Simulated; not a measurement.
**C3H9Ga, C2H6Ga, CH3Ga and more: relaxing the atoms and batch of species**

Aim: for C3H9Ga, C2H6Ga, CH3Ga and more, 10 runs in a chain (relaxing the atoms and batch of species).

Method: DFT PBE0, Gaussian basis def2-TZVPP, and further levels as typed in the inputs.

### Step 1. The starting structure

Bond lengths: Ga1–C2 1.897 Å, C2–H3 1.109 Å, C2–H4 1.106 Å, C2–H5 1.139 Å, Ga1–C6 1.976 Å, C6–H7 1.091 Å, C6–H8 1.106 Å, C6–H9 1.083 Å, Ga1–C10 2.010 Å, C10–H11 1.054 Å, C10–H12 1.120 Å, C10–H13 1.074 Å. Angles (14 of 21 angles, heavy atoms first): C2–Ga1–C6 121.8°, C2–Ga1–C10 120.2°, C6–Ga1–C10 118.0°, Ga1–C2–H3 110.6°, Ga1–C2–H4 111.0°, Ga1–C2–H5 111.1°, Ga1–C6–H7 107.0°, Ga1–C6–H8 110.0°, Ga1–C6–H9 111.3°, Ga1–C10–H11 106.5°, Ga1–C10–H12 109.7°, Ga1–C10–H13 109.8°, H3–C2–H4 106.5°, H3–C2–H5 106.9°.

Structure file:

```xyz
13

Ga    0.0358    0.0087    0.0019
C     1.9327   -0.0056   -0.0071
H     2.3283   -0.0125    1.0291
H     2.3205   -0.9183   -0.4973
H     2.3476    0.9262   -0.5140
C    -0.9931    1.6951   -0.0309
H    -1.1454    1.9958    1.0063
H    -0.3966    2.4935   -0.5103
H    -1.9580    1.5575   -0.5025
C    -0.9882   -1.7214   -0.0046
H    -1.1501   -1.9783    1.0051
H    -1.9500   -1.5878   -0.5634
H    -0.4110   -2.4843   -0.4925
```

### Step 2. Relaxing the atoms: C3H9Ga

Contents of input.yaml:

```yaml
relax:
  f_tol: 0.001
  max_steps: 200
crystal:
  periodic: [false, false, false]
  atoms:
    - { symbol: Ga, position_ang: [0.03577, 0.00873, 0.00193] }
    - { symbol: C, position_ang: [1.93273, -0.00555, -0.0071] }
    - { symbol: H, position_ang: [2.32835, -0.01254, 1.02912] }
    - { symbol: H, position_ang: [2.32046, -0.91828, -0.49731] }
    - { symbol: H, position_ang: [2.34763, 0.9262, -0.514] }
    - { symbol: C, position_ang: [-0.99309, 1.69511, -0.03093] }
    - { symbol: H, position_ang: [-1.14535, 1.99576, 1.0063] }
    - { symbol: H, position_ang: [-0.39664, 2.49351, -0.51027] }
    - { symbol: H, position_ang: [-1.95795, 1.55752, -0.5025] }
    - { symbol: C, position_ang: [-0.98821, -1.7214, -0.0046] }
    - { symbol: H, position_ang: [-1.1501, -1.97826, 1.00512] }
    - { symbol: H, position_ang: [-1.95001, -1.58785, -0.56338] }
    - { symbol: H, position_ang: [-0.411, -2.48426, -0.49252] }
basis:
  gaussian: { orbitals: def2-TZVPP }
hamiltonian:
  xc: pbe0
```

Command:

```
> dft run input.yaml --threads 8 --pin off --max-ram 24576MiB --backend cpu --events-out ev --progress --plain --runs-dir out
```

Standard output:

```text
Warning: RAYON_NUM_THREADS=8 ignored (pool sized by the plan → 8); use --threads N
The last accepted step is kept in <dir> (removed where the run ends without a failure and the disk answers)
Engine: dft, x86_64-unknown-linux-gnu
Functional definition: PBE0
  parameter a = 0.25
  parameter kappa = 0.804
  parameter beta = 0.06672455060314922
  exchange = (1 - a)*pbe_x(kappa = kappa, mu = beta*pi^2/3) + a*exact_x
  correlation = pbe_c(beta = beta)
1484 factors; their error is unknown
mean field evaluation 1: about -55610.4847 eV, gradient 8.6e1 eV
mean field evaluation 2: about -55605.6467 eV, gradient 9.5e1 eV
mean field evaluation 4: about -55626.1175 eV, gradient 4.1e0 eV
mean field evaluation 8: about -55626.1357 eV, gradient 9.9e-2 eV
mean field evaluation 16: about -55626.3112 eV, gradient 4.2e-5 eV
mean field -55626.31115532 eV, -2044.2292300903 hartree, gradient 4.2e-5 eV, S^2 0.000000; 0 other end points of the search recorded, 0 dependent functions left out
the calculation of the forces begins
reference -55626.31119113 eV, -2044.2292314060 hartree; 29, 29 occupied and 238, 238 virtual orbitals, 1484 factors
relax step   1: F+E_penalty+E_count = -55626.31115532 eV  Δ(F+E_penalty+E_count) = +0.000e0 eV  max|allowed force component| = 1.910e0 eV/Å  Δτ_max = 0.0000 Å  (27 SCF iters, accepted)
these checks for a lower state are left out or cut short: starts, cluster_reference, orbital_swaps, neighbouring_geometries, increment
1484 factors; their error is unknown
mean field -55626.47693188 eV, -2044.2353222662 hartree, gradient 2.2e-5 eV, S^2 0.000000; 0 other end points of the search recorded, 0 dependent functions left out
the calculation of the forces begins
reference -55626.47696791 eV, -2044.2353235902 hartree; 29, 29 occupied and 238, 238 virtual orbitals, 1484 factors
relax step   2: F+E_penalty+E_count = -55626.47693188 eV  Δ(F+E_penalty+E_count) = -1.658e-1 eV  max|allowed force component| = 8.489e-1 eV/Å  Δτ_max = 0.0666 Å  (29 SCF iters, accepted)
these checks for a lower state are left out or cut short: starts, cluster_reference, orbital_swaps, neighbouring_geometries, increment
1484 factors; their error is unknown
mean field -55626.48450561 eV, -2044.2356005958 hartree, gradient 2.1e-5 eV, S^2 0.000000; 0 other end points of the search recorded, 0 dependent functions left out
the calculation of the forces begins
reference -55626.48454167 eV, -2044.2356019210 hartree; 29, 29 occupied and 238, 238 virtual orbitals, 1484 factors
relax step   3: F+E_penalty+E_count = -55626.48450561 eV  Δ(F+E_penalty+E_count) = -7.574e-3 eV  max|allowed force component| = 3.382e-1 eV/Å  Δτ_max = 0.0875 Å  (29 SCF iters, accepted)
[... from here on, the SCF cycles and remarks between the steps are left out ...]
relax step   4: F+E_penalty+E_count = -55626.49940447 eV  Δ(F+E_penalty+E_count) = -1.490e-2 eV  max|allowed force component| = 1.073e-1 eV/Å  Δτ_max = 0.0686 Å  (29 SCF iters, accepted)
relax step   5: F+E_penalty+E_count = -55626.50075604 eV  Δ(F+E_penalty+E_count) = -1.352e-3 eV  max|allowed force component| = 6.610e-3 eV/Å  Δτ_max = 0.0110 Å  (30 SCF iters, accepted)
relax step   6: F+E_penalty+E_count = -55626.50076711 eV  Δ(F+E_penalty+E_count) = -1.106e-5 eV  max|allowed force component| = 1.110e-3 eV/Å  Δτ_max = 0.0028 Å  (31 SCF iters, accepted)
relax step   7: F+E_penalty+E_count = -55626.50076890 eV  Δ(F+E_penalty+E_count) = -1.790e-6 eV  max|allowed force component| = 2.296e-4 eV/Å  Δτ_max = 0.0017 Å  (31 SCF iters, accepted)
relax step   8: F+E_penalty+E_count = -55626.50077096 eV  Δ(F+E_penalty+E_count) = -2.066e-6 eV  max|allowed force component| = 5.509e-4 eV/Å  Δτ_max = 0.0038 Å  (31 SCF iters, accepted)
relax step   9: F+E_penalty+E_count = -55626.50077439 eV  Δ(F+E_penalty+E_count) = -3.429e-6 eV  max|allowed force component| = 1.786e-3 eV/Å  Δτ_max = 0.0067 Å  (30 SCF iters, accepted)
relax step  10: F+E_penalty+E_count = -55626.50072408 eV  Δ(F+E_penalty+E_count) = +5.031e-5 eV  max|allowed force component| = 3.661e-2 eV/Å  Δτ_max = 0.0420 Å  (29 SCF iters, rejected (line search))
relax step  11: F+E_penalty+E_count = -55626.50078592 eV  Δ(F+E_penalty+E_count) = -1.153e-5 eV  max|allowed force component| = 3.680e-3 eV/Å  Δτ_max = 0.0128 Å  (30 SCF iters, accepted)
relax step  12: F+E_penalty+E_count = -55626.50079826 eV  Δ(F+E_penalty+E_count) = -1.234e-5 eV  max|allowed force component| = 1.281e-2 eV/Å  Δτ_max = 0.0134 Å  (30 SCF iters, accepted)
relax step  13: F+E_penalty+E_count = -55626.50081363 eV  Δ(F+E_penalty+E_count) = -1.537e-5 eV  max|allowed force component| = 2.006e-2 eV/Å  Δτ_max = 0.0118 Å  (30 SCF iters, accepted)
relax step  14: F+E_penalty+E_count = -55626.50084306 eV  Δ(F+E_penalty+E_count) = -2.943e-5 eV  max|allowed force component| = 2.734e-2 eV/Å  Δτ_max = 0.0160 Å  (29 SCF iters, accepted)
relax step  15: F+E_penalty+E_count = -55626.50089020 eV  Δ(F+E_penalty+E_count) = -4.714e-5 eV  max|allowed force component| = 3.183e-2 eV/Å  Δτ_max = 0.0176 Å  (29 SCF iters, accepted)
relax step  16: F+E_penalty+E_count = -55626.50096366 eV  Δ(F+E_penalty+E_count) = -7.345e-5 eV  max|allowed force component| = 3.671e-2 eV/Å  Δτ_max = 0.0227 Å  (29 SCF iters, accepted)
relax step  17: F+E_penalty+E_count = -55626.50105299 eV  Δ(F+E_penalty+E_count) = -8.934e-5 eV  max|allowed force component| = 4.126e-2 eV/Å  Δτ_max = 0.0216 Å  (29 SCF iters, accepted)
relax step  18: F+E_penalty+E_count = -55626.50116657 eV  Δ(F+E_penalty+E_count) = -1.136e-4 eV  max|allowed force component| = 4.685e-2 eV/Å  Δτ_max = 0.0235 Å  (29 SCF iters, accepted)
relax step  19: F+E_penalty+E_count = -55626.50129987 eV  Δ(F+E_penalty+E_count) = -1.333e-4 eV  max|allowed force component| = 4.966e-2 eV/Å  Δτ_max = 0.0214 Å  (29 SCF iters, accepted)
relax step  20: F+E_penalty+E_count = -55626.50146513 eV  Δ(F+E_penalty+E_count) = -1.653e-4 eV  max|allowed force component| = 5.412e-2 eV/Å  Δτ_max = 0.0260 Å  (29 SCF iters, accepted)
relax step  21: F+E_penalty+E_count = -55626.50164601 eV  Δ(F+E_penalty+E_count) = -1.809e-4 eV  max|allowed force component| = 5.332e-2 eV/Å  Δτ_max = 0.0207 Å  (29 SCF iters, accepted)
relax step  22: F+E_penalty+E_count = -55626.50188146 eV  Δ(F+E_penalty+E_count) = -2.354e-4 eV  max|allowed force component| = 5.732e-2 eV/Å  Δτ_max = 0.0315 Å  (28 SCF iters, accepted)
relax step  23: F+E_penalty+E_count = -55626.50211033 eV  Δ(F+E_penalty+E_count) = -2.289e-4 eV  max|allowed force component| = 5.396e-2 eV/Å  Δτ_max = 0.0197 Å  (29 SCF iters, accepted)
relax step  24: F+E_penalty+E_count = -55626.50247306 eV  Δ(F+E_penalty+E_count) = -3.627e-4 eV  max|allowed force component| = 5.195e-2 eV/Å  Δτ_max = 0.0346 Å  (28 SCF iters, accepted)
relax step  25: F+E_penalty+E_count = -55626.50277801 eV  Δ(F+E_penalty+E_count) = -3.049e-4 eV  max|allowed force component| = 4.855e-2 eV/Å  Δτ_max = 0.0271 Å  (29 SCF iters, accepted)
relax step  26: F+E_penalty+E_count = -55626.50328319 eV  Δ(F+E_penalty+E_count) = -5.052e-4 eV  max|allowed force component| = 6.029e-3 eV/Å  Δτ_max = 0.0251 Å  (29 SCF iters, accepted)
relax step  27: F+E_penalty+E_count = -55626.50360383 eV  Δ(F+E_penalty+E_count) = -3.206e-4 eV  max|allowed force component| = 2.477e-2 eV/Å  Δτ_max = 0.0399 Å  (28 SCF iters, accepted)
relax step  28: F+E_penalty+E_count = -55626.50369049 eV  Δ(F+E_penalty+E_count) = -8.666e-5 eV  max|allowed force component| = 4.549e-2 eV/Å  Δτ_max = 0.0367 Å  (28 SCF iters, accepted)
relax step  29: F+E_penalty+E_count = -55626.50393251 eV  Δ(F+E_penalty+E_count) = -2.420e-4 eV  max|allowed force component| = 1.960e-2 eV/Å  Δτ_max = 0.0016 Å  (31 SCF iters, accepted)
relax step  30: F+E_penalty+E_count = -55626.50403592 eV  Δ(F+E_penalty+E_count) = -1.034e-4 eV  max|allowed force component| = 7.917e-4 eV/Å  Δτ_max = 0.0086 Å  (30 SCF iters, accepted)
relax step  31: F+E_penalty+E_count = -55626.50419568 eV  Δ(F+E_penalty+E_count) = -1.598e-4 eV  max|allowed force component| = 8.068e-3 eV/Å  Δτ_max = 0.0273 Å  (29 SCF iters, accepted)
relax step  32: F+E_penalty+E_count = -55626.50097812 eV  Δ(F+E_penalty+E_count) = +3.218e-3 eV  max|allowed force component| = 1.481e-1 eV/Å  Δτ_max = 0.1013 Å  (28 SCF iters, rejected (line search))
relax step  33: F+E_penalty+E_count = -55626.50412565 eV  Δ(F+E_penalty+E_count) = +7.002e-5 eV  max|allowed force component| = 5.104e-2 eV/Å  Δτ_max = 0.0048 Å  (31 SCF iters, rejected (line search))
relax step  34: F+E_penalty+E_count = -55626.50421517 eV  Δ(F+E_penalty+E_count) = -1.950e-5 eV  max|allowed force component| = 2.076e-3 eV/Å  Δτ_max = 0.0023 Å  (31 SCF iters, accepted)
relax step  35: F+E_penalty+E_count = -55626.50427913 eV  Δ(F+E_penalty+E_count) = -6.395e-5 eV  max|allowed force component| = 3.819e-3 eV/Å  Δτ_max = 0.0132 Å  (29 SCF iters, accepted)
relax step  36: F+E_penalty+E_count = -55626.49760734 eV  Δ(F+E_penalty+E_count) = +6.672e-3 eV  max|allowed force component| = 2.050e-1 eV/Å  Δτ_max = 0.1263 Å  (28 SCF iters, rejected (line search))
relax step  37: F+E_penalty+E_count = -55626.50429968 eV  Δ(F+E_penalty+E_count) = -2.055e-5 eV  max|allowed force component| = 1.025e-2 eV/Å  Δτ_max = 0.0057 Å  (30 SCF iters, accepted)
relax step  38: F+E_penalty+E_count = -55626.50435892 eV  Δ(F+E_penalty+E_count) = -5.925e-5 eV  max|allowed force component| = 1.769e-2 eV/Å  Δτ_max = 0.0188 Å  (29 SCF iters, accepted)
relax step  39: F+E_penalty+E_count = -55626.50440210 eV  Δ(F+E_penalty+E_count) = -4.317e-5 eV  max|allowed force component| = 2.051e-2 eV/Å  Δτ_max = 0.0252 Å  (29 SCF iters, accepted)
relax step  40: F+E_penalty+E_count = -55626.50443950 eV  Δ(F+E_penalty+E_count) = -3.740e-5 eV  max|allowed force component| = 8.615e-3 eV/Å  Δτ_max = 0.0036 Å  (30 SCF iters, accepted)
relax step  41: F+E_penalty+E_count = -55626.50446531 eV  Δ(F+E_penalty+E_count) = -2.581e-5 eV  max|allowed force component| = 4.683e-3 eV/Å  Δτ_max = 0.0120 Å  (30 SCF iters, accepted)
relax step  42: F+E_penalty+E_count = -55626.50447627 eV  Δ(F+E_penalty+E_count) = -1.097e-5 eV  max|allowed force component| = 5.737e-3 eV/Å  Δτ_max = 0.0157 Å  (29 SCF iters, accepted)
these checks for a lower state are left out or cut short: starts, cluster_reference, orbital_swaps, neighbouring_geometries, increment
1484 factors; their error is unknown
mean field -55626.50447954 eV, -2044.2363346243 hartree, gradient 2.2e-5 eV, S^2 0.000000; 0 other end points of the search recorded, 0 dependent functions left out
the calculation of the forces begins
reference -55626.50451553 eV, -2044.2363359468 hartree; 29, 29 occupied and 238, 238 virtual orbitals, 1484 factors
relax step  43: F+E_penalty+E_count = -55626.50447954 eV  Δ(F+E_penalty+E_count) = -3.270e-6 eV  max|allowed force component| = 8.866e-4 eV/Å  Δτ_max = 0.0049 Å  (30 SCF iters, accepted)
1484 factors; their error is unknown
mean field evaluation 320: about -55605.8524 eV, gradient 9.5e1 eV
mean field -55626.50447954 eV, -2044.2363346243 hartree, gradient 2.2e-5 eV, S^2 0.000000; 1 other end points of the search recorded, 0 dependent functions left out
the calculation of the forces begins
reference -55626.50451553 eV, -2044.2363359468 hartree; 29, 29 occupied and 238, 238 virtual orbitals, 1484 factors
Total energy: -55626.50451553 eV, -2044.2363359468 hartree
Atom 0 at    -0.002200    -0.002365    -0.006276 Å, force     0.000317     0.000209     0.000534 eV/Å
Atom 1 at     1.974785     0.010478    -0.008089 Å, force    -0.000082    -0.000369    -0.000041 eV/Å
Atom 2 at     2.355455    -0.505758     0.877751 Å, force    -0.000237     0.000433    -0.000819 eV/Å
Atom 3 at     2.355994    -0.536143    -0.875091 Å, force    -0.000028     0.000578     0.000778 eV/Å
Atom 4 at     2.393461     1.017138    -0.024685 Å, force    -0.000169    -0.000756    -0.000004 eV/Å
Atom 5 at    -1.001769     1.703338    -0.003424 Å, force     0.000203     0.000088    -0.000075 eV/Å
Atom 6 at    -0.745904     2.287809     0.884898 Å, force    -0.000237    -0.000591    -0.000887 eV/Å
Atom 7 at    -0.718201     2.310054    -0.867850 Å, force    -0.000477    -0.000495     0.000775 eV/Å
Atom 8 at    -2.082878     1.562588    -0.021301 Å, force     0.000569     0.000416    -0.000028 eV/Å
Atom 9 at    -0.979394    -1.720989    -0.007054 Å, force    -0.000076     0.000372    -0.000569 eV/Å
Atom 10 at    -1.657787    -1.772576     0.848921 Å, force     0.000371    -0.000051    -0.000354 eV/Å
Atom 11 at    -1.601817    -1.798259    -0.903111 Å, force     0.000204    -0.000184     0.000656 eV/Å
Atom 12 at    -0.317155    -2.586623     0.025171 Å, force    -0.000359     0.000350     0.000033 eV/Å
Dipole moment:    -0.000048    -0.000014    -0.000009 e Å
```

Wall time 2.9 min (8 threads of Intel Xeon Platinum 8259CL at 2.50GHz (Skylake/Cascade Lake), shared host); peak memory 0.89 GiB.

Relaxation path:

| step | energy from step 1 (eV) | largest force component (eV/Å) |
| --- | --- | --- |
| 1 | 0.0000 | 1.9096 |
| 2 | -0.1658 | 0.8489 |
| 3 | -0.1734 | 0.3382 |
| 4 | -0.1882 | 0.1073 |
| 5 | -0.1896 | 0.0066 |
| 6 | -0.1896 | 0.0011 |
| 7 | -0.1896 | 0.0002 |
| 8 | -0.1896 | 0.0006 |
| 9 | -0.1896 | 0.0018 |
| 10 | -0.1896 | 0.0366 |
| 11 | -0.1896 | 0.0037 |
| 12 | -0.1896 | 0.0128 |
| 13 | -0.1897 | 0.0201 |
| 14 | -0.1897 | 0.0273 |
| 15 | -0.1897 | 0.0318 |
| 16 | -0.1898 | 0.0367 |
| 17 | -0.1899 | 0.0413 |
| 18 | -0.1900 | 0.0468 |
| 19 | -0.1901 | 0.0497 |
| 20 | -0.1903 | 0.0541 |
| 21 | -0.1905 | 0.0533 |
| 22 | -0.1907 | 0.0573 |
| 23 | -0.1910 | 0.0540 |
| 24 | -0.1913 | 0.0520 |
| 25 | -0.1916 | 0.0485 |
| 26 | -0.1921 | 0.0060 |
| 27 | -0.1924 | 0.0248 |
| 28 | -0.1925 | 0.0455 |
| 29 | -0.1928 | 0.0196 |
| 30 | -0.1929 | 0.0008 |
| 31 | -0.1930 | 0.0081 |
| 32 | -0.1898 | 0.1481 |
| 33 | -0.1930 | 0.0510 |
| 34 | -0.1931 | 0.0021 |
| 35 | -0.1931 | 0.0038 |
| 36 | -0.1865 | 0.2050 |
| 37 | -0.1931 | 0.0103 |
| 38 | -0.1932 | 0.0177 |
| 39 | -0.1932 | 0.0205 |
| 40 | -0.1933 | 0.0086 |
| 41 | -0.1933 | 0.0047 |
| 42 | -0.1933 | 0.0057 |
| 43 | -0.1933 | 0.0009 |

Step 1 is the start. Steps 10, 32, 33, 36 were tried and not accepted.

Before: Bond lengths: Ga1–C2 1.897 Å, C2–H3 1.109 Å, C2–H4 1.106 Å, C2–H5 1.139 Å, Ga1–C6 1.976 Å, C6–H7 1.091 Å, C6–H8 1.106 Å, C6–H9 1.083 Å, Ga1–C10 2.010 Å, C10–H11 1.054 Å, C10–H12 1.120 Å, C10–H13 1.074 Å. Angles (14 of 21 angles, heavy atoms first): C2–Ga1–C6 121.8°, C2–Ga1–C10 120.2°, C6–Ga1–C10 118.0°, Ga1–C2–H3 110.6°, Ga1–C2–H4 111.0°, Ga1–C2–H5 111.1°, Ga1–C6–H7 107.0°, Ga1–C6–H8 110.0°, Ga1–C6–H9 111.3°, Ga1–C10–H11 106.5°, Ga1–C10–H12 109.7°, Ga1–C10–H13 109.8°, H3–C2–H4 106.5°, H3–C2–H5 106.9°.

After: Bond lengths: Ga1–C2 1.977 Å, C2–H3 1.094 Å, C2–H4 1.094 Å, C2–H5 1.090 Å, Ga1–C6 1.977 Å, C6–H7 1.094 Å, C6–H8 1.094 Å, C6–H9 1.090 Å, Ga1–C10 1.977 Å, C10–H11 1.093 Å, C10–H12 1.094 Å, C10–H13 1.090 Å. Angles (14 of 21 angles, heavy atoms first): C2–Ga1–C6 120.0°, C2–Ga1–C10 120.0°, C6–Ga1–C10 120.0°, Ga1–C2–H3 110.1°, Ga1–C2–H4 110.2°, Ga1–C2–H5 113.0°, Ga1–C6–H7 110.1°, Ga1–C6–H8 110.3°, Ga1–C6–H9 112.9°, Ga1–C10–H11 110.3°, Ga1–C10–H12 110.1°, Ga1–C10–H13 112.9°, H3–C2–H4 106.6°, H3–C2–H5 108.3°.

### Step 3. Relaxing the atoms: C2H6Ga, unrestricted PBE0, Gaussian basis def2-TZVPP

input.yaml: that of step 2 with these lines changed.

```diff
@@ -15,6 +15,5 @@
     - { symbol: H, position_ang: [-1.95795, 1.55752, -0.5025] }
-    - { symbol: C, position_ang: [-0.98821, -1.7214, -0.0046] }
-    - { symbol: H, position_ang: [-1.1501, -1.97826, 1.00512] }
-    - { symbol: H, position_ang: [-1.95001, -1.58785, -0.56338] }
-    - { symbol: H, position_ang: [-0.411, -2.48426, -0.49252] }
+magnetization:
+  spin_polarized: true
+  initial_magnetization: 1
 basis:
```

Command:

```
> dft run input.yaml --threads 8 --pin off --max-ram 24576MiB --backend cpu --events-out ev --progress --plain --runs-dir out
```

Standard output, cut to the lines that bear on the results:

```text
Warning: RAYON_NUM_THREADS=8 ignored (pool sized by the plan → 8); use --threads N
[...]
[... 1 set-up line as earlier in the session ...]
[...]
1127 factors; their error is unknown
[...]
mean field -54540.05192778 eV, -2004.3099397710 hartree, gradient 1.0e-5 eV, S^2 0.751746; 0 other end points of the search recorded, 0 dependent functions left out
[...]
reference -54540.05195964 eV, -2004.3099409418 hartree; 25, 24 occupied and 169, 170 virtual orbitals, 1127 factors
[...]
Atom 4 at     2.473410     0.790476    -0.547524 Å, force    -0.000052     0.000078     0.000066 eV/Å
Atom 5 at    -1.006464     1.694866    -0.018322 Å, force     0.000259     0.000078     0.000180 eV/Å
Atom 6 at    -0.912557     1.914552     1.049230 Å, force    -0.000031     0.000075    -0.000337 eV/Å
Atom 7 at    -0.566000     2.528791    -0.572757 Å, force    -0.000002     0.000055     0.000264 eV/Å
Atom 8 at    -2.061849     1.618164    -0.273371 Å, force    -0.000343    -0.000002    -0.000054 eV/Å
Dipole moment:     0.049844     0.086760     0.044756 e Å
```

Run time: 41 s. Hardware: 8 threads of Intel Xeon Platinum 8259CL at 2.50GHz (Skylake/Cascade Lake), shared host; peak memory 0.59 GiB.

Relaxation path:

| step | energy from step 1 (eV) | largest force component (eV/Å) |
| --- | --- | --- |
| 1 | 0.0000 | 2.1992 |
| 2 | -0.1075 | 1.0308 |
| 3 | -0.1035 | 0.5138 |
| 4 | -0.1312 | 0.0807 |
| 5 | -0.1322 | 0.0390 |
| 6 | -0.1334 | 0.0234 |
| 7 | -0.1301 | 0.3120 |
| 8 | -0.1337 | 0.0958 |
| 9 | -0.1351 | 0.0655 |
| 10 | -0.1357 | 0.0321 |
| 11 | -0.1360 | 0.0189 |
| 12 | -0.1363 | 0.0197 |
| 13 | -0.1363 | 0.0083 |
| 14 | -0.1363 | 0.0063 |
| 15 | -0.1363 | 0.0004 |

Step 1 is the start. Steps 3, 7 were tried and not accepted.

Before: Bond lengths: Ga1–C2 1.897 Å, C2–H3 1.109 Å, C2–H4 1.106 Å, C2–H5 1.139 Å, Ga1–C6 1.976 Å, C6–H7 1.091 Å, C6–H8 1.106 Å, C6–H9 1.083 Å. Angles: Ga1–C2–H3 110.6°, Ga1–C2–H4 111.0°, Ga1–C2–H5 111.1°, H3–C2–H4 106.5°, H3–C2–H5 106.9°, H4–C2–H5 110.5°, C2–Ga1–C6 121.8°, Ga1–C6–H7 107.0°, Ga1–C6–H8 110.0°, Ga1–C6–H9 111.3°, H7–C6–H8 106.8°, H7–C6–H9 109.0°, H8–C6–H9 112.6°.

After: Bond lengths: Ga1–C2 1.998 Å, C2–H3 1.094 Å, C2–H4 1.088 Å, C2–H5 1.094 Å, Ga1–C6 1.998 Å, C6–H7 1.094 Å, C6–H8 1.094 Å, C6–H9 1.088 Å. Angles: Ga1–C2–H3 108.9°, Ga1–C2–H4 113.0°, Ga1–C2–H5 108.9°, H3–C2–H4 109.0°, H3–C2–H5 107.9°, H4–C2–H5 109.0°, C2–Ga1–C6 118.7°, Ga1–C6–H7 108.9°, Ga1–C6–H8 108.9°, Ga1–C6–H9 113.0°, H7–C6–H8 107.9°, H7–C6–H9 109.0°, H8–C6–H9 109.0°.

(Part 1 of 4 ends here.)
